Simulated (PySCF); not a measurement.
# CH6AlClFN: core binding energies at several levels of theory, part 2 of 4

PySCF 2.14.0. Atoms count from 0.

## Step 5: Core-electron binding energies: PBE0, X2C

Job settings and geometry (Å):

```
{"job": {"kind": "xps", "xc": "PBE0"}, "charge": 0, "multiplicity": 1}
C      1.683420     0.058520    -0.137029
Al    -0.129702     0.746336    -0.297523
N     -1.368862    -0.758678     0.292457
F     -0.783676     0.963718    -1.834080
Cl    -0.791745     2.200334     1.125488
H      1.902555    -0.320865     0.875298
H      1.891660    -0.752316    -0.855056
H      2.416834     0.857426    -0.336574
H     -2.331305    -0.415032     0.265883
H     -1.182772    -1.058430     1.250729
H     -1.316101    -1.580374    -0.311818
```

Level: delta-SCF UKS PBE0, pcX-2 on the ionised atom, pcseg-1 elsewhere, spin-free X2C.

Output:

```text
ground state, core basis on atom 0 (C), 139 functions
  cycle   1  E = -900.30745517  |g| = 6.77e-01
  cycle   2  E = -900.24267371  |g| = 9.53e-01
  cycle   3  E = -900.40574466  |g| = 1.05e-01
  cycle   4  E = -900.40802329  |g| = 2.77e-02
  cycle   5  E = -900.40818350  |g| = 6.52e-03
  cycle   6  E = -900.40819444  |g| = 1.40e-03
  cycle   7  E = -900.40819309  |g| = 2.69e-04
  E(ground) = -900.40819400 Eh
hole in C 1s of atom 0
  cycle   1  E = -889.22101301  |g| = 1.51e+00
  cycle   2  E = -888.96408510  |g| = 1.52e+00
  cycle   3  E = -889.75880839  |g| = 2.25e-01
  cycle   4  E = -889.77745891  |g| = 6.96e-02
  cycle   5  E = -889.77916147  |g| = 2.15e-02
  cycle   6  E = -889.77931760  |g| = 5.34e-03
  cycle   7  E = -889.77933498  |g| = 1.96e-03
  cycle   8  E = -889.77933780  |g| = 6.52e-04
  cycle   9  E = -889.77933834  |g| = 3.36e-04
  E(ion) = -889.77938785 Eh   <S^2> = 0.7625   hole on atom = 1.000   binding energy = 289.225 eV
ground state, core basis on atom 1 (Al), 150 functions
  cycle   1  E = -900.45979241  |g| = 1.79e-01
  cycle   2  E = -900.45992192  |g| = 3.15e-02
  cycle   3  E = -900.45997016  |g| = 2.30e-02
  cycle   4  E = -900.46007539  |g| = 3.73e-03
  cycle   5  E = -900.46007685  |g| = 5.66e-04
  cycle   6  E = -900.46007771  |g| = 1.15e-04
  E(ground) = -900.46033529 Eh
hole in Al 1s of atom 1
  cycle   1  E = -841.93593854  |g| = 4.02e+00
  cycle   2  E = -842.38153376  |g| = 1.80e+00
  cycle   3  E = -842.78676719  |g| = 5.59e-01
  cycle   4  E = -842.91900181  |g| = 2.48e-01
  cycle   5  E = -842.94274455  |g| = 6.82e-02
  cycle   6  E = -842.94457350  |g| = 1.16e-02
  cycle   7  E = -842.94463464  |g| = 2.90e-03
  cycle   8  E = -842.94464034  |g| = 7.01e-04
  cycle   9  E = -842.94464033  |g| = 1.94e-04
  E(ion) = -842.94487913 Eh   <S^2> = 0.7517   hole on atom = 1.000   binding energy = 1565.075 eV
hole in Al 2p of atom 1
  cycle   1  E = -897.24255286  |g| = 1.09e+00
  cycle   2  E = -897.28458281  |g| = 8.31e-01
  cycle   3  E = -897.48781065  |g| = 2.27e-01
  cycle   4  E = -897.51266193  |g| = 5.78e-02
  cycle   5  E = -897.51344893  |g| = 3.08e-02
  cycle   6  E = -897.51384203  |g| = 3.78e-03
  cycle   7  E = -897.51384982  |g| = 7.93e-04
  cycle   8  E = -897.51385029  |g| = 4.19e-04
  E(ion) = -897.51412810 Eh   <S^2> = 0.7519   hole on atom = 1.004   binding energy = 80.170 eV
  2p3/2 = 80.097 eV   2p1/2 = 80.526 eV
ground state, core basis on atom 2 (N), 139 functions
  cycle   1  E = -900.41887740  |g| = 7.49e-02
  cycle   2  E = -900.41883622  |g| = 2.89e-02
  cycle   3  E = -900.41886046  |g| = 2.75e-02
  cycle   4  E = -900.41900042  |g| = 2.13e-03
  cycle   5  E = -900.41900060  |g| = 4.18e-04
  E(ground) = -900.41936717 Eh
hole in N 1s of atom 2
  cycle   1  E = -884.76832456  |g| = 1.86e+00
  cycle   2  E = -884.45909890  |g| = 1.81e+00
  cycle   3  E = -885.40338152  |g| = 2.93e-01
  cycle   4  E = -885.43087348  |g| = 1.02e-01
  cycle   5  E = -885.43607268  |g| = 2.61e-02
  cycle   6  E = -885.43629731  |g| = 1.02e-02
  cycle   7  E = -885.43634037  |g| = 2.18e-03
  cycle   8  E = -885.43634518  |g| = 7.77e-04
  cycle   9  E = -885.43634457  |g| = 3.64e-04
  E(ion) = -885.43675613 Eh   <S^2> = 0.7601   hole on atom = 1.000   binding energy = 407.698 eV
ground state, core basis on atom 3 (F), 139 functions
  cycle   1  E = -900.45801015  |g| = 1.12e-01
  cycle   2  E = -900.45783244  |g| = 5.15e-02
  cycle   3  E = -900.45791513  |g| = 4.69e-02
  cycle   4  E = -900.45824545  |g| = 3.47e-03
  cycle   5  E = -900.45824828  |g| = 7.15e-04
  cycle   6  E = -900.45824782  |g| = 8.20e-05
  E(ground) = -900.45865210 Eh
hole in F 1s of atom 3
  cycle   1  E = -874.20463003  |g| = 2.60e+00
  cycle   2  E = -874.40658770  |g| = 1.94e+00
  cycle   3  E = -875.09775872  |g| = 1.94e-01
  cycle   4  E = -875.10459984  |g| = 6.36e-02
  cycle   5  E = -875.10698204  |g| = 8.22e-03
  cycle   6  E = -875.10701413  |g| = 3.40e-03
  cycle   7  E = -875.10701998  |g| = 7.36e-04
  cycle   8  E = -875.10701913  |g| = 2.60e-04
  E(ion) = -875.10760652 Eh   <S^2> = 0.7549   hole on atom = 1.000   binding energy = 689.837 eV
ground state, core basis on atom 4 (Cl), 150 functions
  cycle   1  E = -900.59173678  |g| = 3.29e-01
  cycle   2  E = -900.59118741  |g| = 9.34e-02
  cycle   3  E = -900.59062635  |g| = 1.08e-01
  cycle   4  E = -900.59249934  |g| = 5.48e-03
  cycle   5  E = -900.59250214  |g| = 1.18e-03
  cycle   6  E = -900.59250140  |g| = 1.77e-04
  E(ground) = -900.59257155 Eh
hole in Cl 1s of atom 4
  cycle   1  E = -795.55001937  |g| = 5.51e+00
  cycle   2  E = -796.35008923  |g| = 1.92e+00
  cycle   3  E = -796.74448400  |g| = 4.07e-01
  cycle   4  E = -796.78650317  |g| = 1.41e-01
  cycle   5  E = -796.79361231  |g| = 4.97e-02
  cycle   6  E = -796.79443117  |g| = 7.69e-03
  cycle   7  E = -796.79445309  |g| = 2.72e-03
  cycle   8  E = -796.79445643  |g| = 4.51e-04
  E(ion) = -796.79447077 Eh   <S^2> = 0.7512   hole on atom = 1.000   binding energy = 2824.490 eV
hole in Cl 2p of atom 4
  cycle   1  E = -892.60170686  |g| = 1.66e+00
  cycle   2  E = -892.83983537  |g| = 1.02e+00
  cycle   3  E = -893.05560246  |g| = 9.21e-02
  cycle   4  E = -893.05634161  |g| = 8.52e-02
  cycle   5  E = -893.05911440  |g| = 1.12e-02
  cycle   6  E = -893.05915393  |g| = 4.07e-03
  cycle   7  E = -893.05916150  |g| = 5.24e-04
  cycle   8  E = -893.05916141  |g| = 2.25e-04
  E(ion) = -893.05911708 Eh   <S^2> = 0.7520   hole on atom = 1.001   binding energy = 204.996 eV
  2p3/2 = 204.396 eV   2p1/2 = 206.040 eV
```

Wall time 39 s (1 thread of Arm Neoverse V2, shared host); peak memory 0.64 GiB.

Binding energies by hole, beside the orbital energy of the ground state; the difference holds orbital relaxation and, for a density functional, its self-interaction error:

```tsv
hole	stands for	environment	ΔSCF (eV; 2p as the shell's mean)	−ε (eV)	⟨S²⟩
C1s on C0	C0	methyl carbon bonded to Al	289.22	277.4	0.763
Al1s on Al1	Al1	aluminium bonded to C, Cl, F, N	1565.08	1530.6	0.752
Al2p on Al1	Al1	aluminium bonded to C, Cl, F, N	80.24	73.3	0.752
N1s on N2	N2	donor nitrogen of a Lewis adduct	407.70	394.0	0.760
F1s on F3	F3	fluorine bonded to Al	689.84	672.6	0.755
Cl1s on Cl4	Cl4	chlorine bonded to Al	2824.49	2775.9	0.751
Cl2p on Cl4	Cl4	chlorine bonded to Al	204.94	196.3	0.752
```

With the spin-orbit splitting: Al1 2p3/2 80.10, 2p1/2 80.53 eV; Cl4 2p3/2 204.40, 2p1/2 206.04 eV. The table gives each 2p level as the mean over the whole 2p shell (two parts 2p3/2, one part 2p1/2), which differs a little from the single hole in the log.

## Step 6: Core-electron binding energies: PBE, X2C

The job, as its differences from that of step 5:

```diff
@@ -1,2 +1,2 @@
-{"job": {"kind": "xps", "xc": "PBE0"}, "charge": 0, "multiplicity": 1}
+{"job": {"kind": "xps", "xc": "PBE"}, "charge": 0, "multiplicity": 1}
 C      1.683420     0.058520    -0.137029
```

Level: delta-SCF UKS PBE, pcX-2 on the ionised atom, pcseg-1 elsewhere, spin-free X2C.

Output:

```text
ground state, core basis on atom 0 (C), 139 functions
  cycle   1  E = -900.19036539  |g| = 8.10e-01
  cycle   2  E = -899.85422082  |g| = 1.55e+00
  cycle   3  E = -900.32793905  |g| = 2.33e-01
  cycle   4  E = -900.33917933  |g| = 5.23e-02
  cycle   5  E = -900.33965267  |g| = 1.88e-02
  cycle   6  E = -900.33975729  |g| = 3.44e-03
  cycle   7  E = -900.33975735  |g| = 9.51e-04
  cycle   8  E = -900.33975858  |g| = 2.22e-04
  E(ground) = -900.33967646 Eh
hole in C 1s of atom 0
  cycle   1  E = -889.16392463  |g| = 1.52e+00
  cycle   2  E = -888.40231859  |g| = 1.90e+00
  cycle   3  E = -889.67881567  |g| = 3.27e-01
  cycle   4  E = -889.70806598  |g| = 2.01e-01
  cycle   5  E = -889.72342112  |g| = 5.23e-02
  cycle   6  E = -889.72421022  |g| = 1.90e-02
  cycle   7  E = -889.72440503  |g| = 3.09e-03
  cycle   8  E = -889.72441070  |g| = 5.50e-04
  cycle   9  E = -889.72441210  |g| = 2.02e-04
  E(ion) = -889.72440036 Eh   <S^2> = 0.7603   hole on atom = 1.000   binding energy = 288.856 eV
ground state, core basis on atom 1 (Al), 150 functions
  cycle   1  E = -900.39046248  |g| = 2.30e-01
  cycle   2  E = -900.39049021  |g| = 5.01e-02
  cycle   3  E = -900.39046972  |g| = 4.30e-02
  cycle   4  E = -900.39083527  |g| = 9.22e-03
  cycle   5  E = -900.39085347  |g| = 1.77e-03
  cycle   6  E = -900.39085652  |g| = 3.24e-04
  E(ground) = -900.39116224 Eh
hole in Al 1s of atom 1
  cycle   1  E = -841.89608446  |g| = 4.05e+00
  cycle   2  E = -841.79179965  |g| = 2.29e+00
  cycle   3  E = -842.41239080  |g| = 9.40e-01
  cycle   4  E = -842.83097609  |g| = 4.55e-01
  cycle   5  E = -842.89655968  |g| = 2.08e-01
  cycle   6  E = -842.91461459  |g| = 4.22e-02
  cycle   7  E = -842.91533157  |g| = 1.44e-02
  cycle   8  E = -842.91546075  |g| = 4.67e-03
  cycle   9  E = -842.91546864  |g| = 1.08e-03
  cycle  10  E = -842.91546984  |g| = 2.67e-04
  E(ion) = -842.91574907 Eh   <S^2> = 0.7513   hole on atom = 1.000   binding energy = 1563.986 eV
hole in Al 2p of atom 1
  cycle   1  E = -897.18180034  |g| = 1.10e+00
  cycle   2  E = -896.96294019  |g| = 1.15e+00
  cycle   3  E = -897.37695676  |g| = 3.81e-01
  cycle   4  E = -897.45289600  |g| = 1.07e-01
  cycle   5  E = -897.45494379  |g| = 7.17e-02
  cycle   6  E = -897.45713919  |g| = 1.31e-02
  cycle   7  E = -897.45723065  |g| = 3.12e-03
  cycle   8  E = -897.45723435  |g| = 1.16e-03
  cycle   9  E = -897.45723467  |g| = 2.18e-04
  E(ion) = -897.45756365 Eh   <S^2> = 0.7513   hole on atom = 1.003   binding energy = 79.827 eV
  2p3/2 = 79.762 eV   2p1/2 = 80.199 eV
ground state, core basis on atom 2 (N), 139 functions
  cycle   1  E = -900.34999581  |g| = 9.49e-02
  cycle   2  E = -900.34961044  |g| = 5.57e-02
  cycle   3  E = -900.34962956  |g| = 5.69e-02
  cycle   4  E = -900.35022289  |g| = 6.84e-03
  cycle   5  E = -900.35023438  |g| = 1.40e-03
  cycle   6  E = -900.35023416  |g| = 4.11e-04
  E(ground) = -900.35063208 Eh
hole in N 1s of atom 2
  cycle   1  E = -884.71448739  |g| = 1.87e+00
  cycle   2  E = -875.36834636  |g| = 3.68e+00
  cycle   3  E = -884.97358484  |g| = 7.48e-01
  cycle   4  E = -885.27151657  |g| = 4.46e-01
  cycle   5  E = -885.37895024  |g| = 9.75e-02
  cycle   6  E = -885.38337849  |g| = 3.93e-02
  cycle   7  E = -885.38409827  |g| = 1.54e-02
  cycle   8  E = -885.38418094  |g| = 6.03e-03
  cycle   9  E = -885.38419613  |g| = 9.56e-04
  cycle  10  E = -885.38419548  |g| = 5.90e-04
  cycle  11  E = -885.38419703  |g| = 1.30e-04
  E(ion) = -885.38466442 Eh   <S^2> = 0.7583   hole on atom = 1.000   binding energy = 407.245 eV
ground state, core basis on atom 3 (F), 139 functions
  cycle   1  E = -900.38885769  |g| = 1.39e-01
  cycle   2  E = -900.38813819  |g| = 8.08e-02
  cycle   3  E = -900.38783591  |g| = 9.32e-02
  cycle   4  E = -900.38913557  |g| = 6.92e-03
  cycle   5  E = -900.38914395  |g| = 1.79e-03
  cycle   6  E = -900.38914443  |g| = 2.74e-04
  E(ground) = -900.38963993 Eh
hole in F 1s of atom 3
  cycle   1  E = -874.13889223  |g| = 2.62e+00
  cycle   2  E = -873.96910348  |g| = 2.31e+00
  cycle   3  E = -875.00513366  |g| = 3.34e-01
  cycle   4  E = -875.01100984  |g| = 2.38e-01
  cycle   5  E = -875.04660151  |g| = 2.26e-02
  cycle   6  E = -875.04676824  |g| = 1.56e-02
  cycle   7  E = -875.04687134  |g| = 1.74e-03
  cycle   8  E = -875.04687214  |g| = 4.49e-04
  E(ion) = -875.04759111 Eh   <S^2> = 0.7539   hole on atom = 1.000   binding energy = 689.592 eV
ground state, core basis on atom 4 (Cl), 150 functions
  cycle   1  E = -900.52464550  |g| = 4.16e-01
  cycle   2  E = -900.52355950  |g| = 1.10e-01
  cycle   3  E = -900.51993564  |g| = 1.81e-01
  cycle   4  E = -900.52533645  |g| = 1.43e-02
  cycle   5  E = -900.52536414  |g| = 3.59e-03
  cycle   6  E = -900.52536545  |g| = 6.09e-04
  cycle   7  E = -900.52536824  |g| = 1.93e-04
  E(ground) = -900.52541719 Eh
hole in Cl 1s of atom 4
  cycle   1  E = -795.52740520  |g| = 5.56e+00
  cycle   2  E = -796.02286090  |g| = 2.29e+00
  cycle   3  E = -796.56560049  |g| = 7.51e-01
  cycle   4  E = -796.72124624  |g| = 3.75e-01
  cycle   5  E = -796.77323369  |g| = 1.58e-01
  cycle   6  E = -796.78147396  |g| = 3.62e-02
  cycle   7  E = -796.78200660  |g| = 1.13e-02
  cycle   8  E = -796.78206346  |g| = 2.80e-03
  cycle   9  E = -796.78206696  |g| = 4.28e-04
  E(ion) = -796.78202368 Eh   <S^2> = 0.7509   hole on atom = 1.000   binding energy = 2823.002 eV
hole in Cl 2p of atom 4
  cycle   1  E = -892.54705398  |g| = 1.67e+00
  cycle   2  E = -892.59013285  |g| = 1.29e+00
  cycle   3  E = -892.98014500  |g| = 2.44e-01
  cycle   4  E = -892.99315940  |g| = 1.95e-01
  cycle   5  E = -893.00792921  |g| = 4.07e-02
  cycle   6  E = -893.00849708  |g| = 1.68e-02
  cycle   7  E = -893.00862071  |g| = 1.46e-03
  cycle   8  E = -893.00862239  |g| = 8.21e-04
  cycle   9  E = -893.00862259  |g| = 2.14e-04
  E(ion) = -893.00850733 Eh   <S^2> = 0.7512   hole on atom = 1.001   binding energy = 204.546 eV
  2p3/2 = 203.930 eV   2p1/2 = 205.586 eV
```

Run time: 21 s. Hardware: 1 thread of Arm Neoverse V2, shared host; peak memory 0.56 GiB.

The holes in one table. −ε is the ground-state orbital energy:

```tsv
hole	stands for	environment	ΔSCF (eV; 2p as the shell's mean)	−ε (eV)	⟨S²⟩
C1s on C0	C0	methyl carbon bonded to Al	288.86	268.2	0.760
Al1s on Al1	Al1	aluminium bonded to C, Cl, F, N	1563.99	1509.2	0.751
Al2p on Al1	Al1	aluminium bonded to C, Cl, F, N	79.91	68.4	0.751
N1s on N2	N2	donor nitrogen of a Lewis adduct	407.24	383.1	0.758
F1s on F3	F3	fluorine bonded to Al	689.59	658.7	0.754
Cl1s on Cl4	Cl4	chlorine bonded to Al	2823.00	2747.2	0.751
Cl2p on Cl4	Cl4	chlorine bonded to Al	204.48	189.0	0.751
```

With the spin-orbit splitting: Al1 2p3/2 79.76, 2p1/2 80.20 eV; Cl4 2p3/2 203.93, 2p1/2 205.59 eV. The table gives each 2p level as the mean over the whole 2p shell (two parts 2p3/2, one part 2p1/2), which differs a little from the single hole in the log.

(Continued in part 3 of 4.)
